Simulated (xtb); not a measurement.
# MgF (SMILES [F][Mg]) at GFN1-xTB

Aim: the electronic atomisation energy of MgF at GFN1-xTB, from 3 runs. 

The calculation is run with xtb 6.7.1 later snapshot.

4 further runs of the same task are left out: 4 set aside as unsound or not needed.

## Step 1: The structure to begin with

MgF: 2 atoms, total charge 0, spin state doublet. SMILES: `[F][Mg]`. Geometry: a GFN2-xTB relaxation, a rough one for these elements and not checked as a minimum.

Bond lengths: F1–Mg2 1.731 Å.

## Step 2: Energy and gradient at GFN1-xTB

Contents of mol.coord:

```
$coord
     -1.393370660732      0.459694777076     -0.722328913877  f
      1.393370660732     -0.459694777076      0.722328913877  mg
$end
```

Launch:

```console
$ xtb --grad --json --gfn 1 --uhf 1 -P 1 -- mol.coord | tee out.txt
```

Standard output:

```text
* xtb version 6.7.1
[...]
          :  # basis functions                   8          :
[...]
          :  # electrons                         9          :
[...]
          :  Hamiltonian                  GFN1-xTB          :
[...]
          :  net charge                          0          :
          :  unpaired electrons                  1          :
[...]
   *** convergence criteria satisfied after 20 iterations ***
[...]
         ::                     SUMMARY                     ::
         :::::::::::::::::::::::::::::::::::::::::::::::::::::
         :: total energy              -5.853110840105 Eh    ::
         :: gradient norm              0.014623368088 Eh/a0 ::
         :: HOMO-LUMO gap              6.492793556836 eV    ::
         ::.................................................::
         :: SCC energy                -5.858333102524 Eh    ::
         :: -> electrostatic           0.054129365615 Eh    ::
         :: repulsion energy           0.005383872174 Eh    ::
         :: dispersion energy         -0.000161609756 Eh    ::
         :: halogen bond corr.         0.000000000000 Eh    ::
         :: add. restraining           0.000000000000 Eh    ::
         :: total charge               0.000000000001 e     ::
         :::::::::::::::::::::::::::::::::::::::::::::::::::::
[...]
         5        1.0000           -0.3916198             -10.6565 (HOMO)
         6                         -0.1530140              -4.1637 (LUMO)
[...]
     #   Z sym  total        # sym  WBO       # sym  WBO       # sym  WBO
 ---------------------------------------------------------------------------
     1   9      0.930 --     2      0.930
     2  12      0.930 --     1      0.930
 ---------------------------------------------------------------------------
[...]
          | TOTAL ENERGY               -5.853110840105 Eh   |
          | GRADIENT NORM               0.014623368088 Eh/α |
          | HOMO-LUMO GAP               6.492793556836 eV   |
           -------------------------------------------------
[...]
```

Standard error:

```text
normal termination of xtb
```

Wall time 0.013 s (1 thread of Arm Neoverse V2, shared host).

## Step 3: The F atom: the energy at GFN1-xTB

Contents of geom.xyz:

```xyz
1

F      0.00000     0.00000     0.00000
```

Run the same way, it converges to -4.99694 Eh (log not shown).

## Step 4: The Mg atom: the energy at GFN1-xTB

Contents of .CHRG:

```
0
```

Contents of .UHF:

```
0
```

Contents of coord:

```
$coord
      0.000000000000      0.000000000000      0.000000000000  mg
$end
```

Run the same way, it converges to -0.73285 Eh (log not shown).

## Step 5: Outcome

At GFN1-xTB:

| quantity | value |
| --- | --- |
| molecule: total energy | -5.85311 Eh |
| molecule: dipole moment | 3.64 D |
| molecule: HOMO energy (partly filled) | -10.66 eV |
| molecule: LUMO energy | -4.16 eV |
| molecule: dispersion energy | -0.42 kJ/mol |
| molecule: largest force on an atom | 0.532 eV/Å |
| F atom: total energy | -4.99694 Eh |
| F atom: dipole moment | 0.00 D |
| F atom: HOMO energy (partly filled) | -17.27 eV |
| Mg atom: total energy | -0.73285 Eh |
| Mg atom: dipole moment | 0.00 D |
| Mg atom: HOMO energy | -9.97 eV |
| Mg atom: LUMO energy | -2.90 eV |
| Mg atom: HOMO–LUMO gap | 7.07 eV |
| electronic atomisation energy | 3.356 eV |

**Reading.** The method runs without spin polarisation, so open shells lack the exchange term that lowers high spin: such energies come out too high. The largest force (molecule) is 0.53 eV/Å: the shape isn't a stationary point for this species at this level. Taking the molecule apart into free atoms costs 3.36 eV (77 kcal/mol), before zero-point energy and without spin-orbit coupling. Tight-binding and semi-empirical models aren't fitted to free atoms, so this value can be far from the true one.
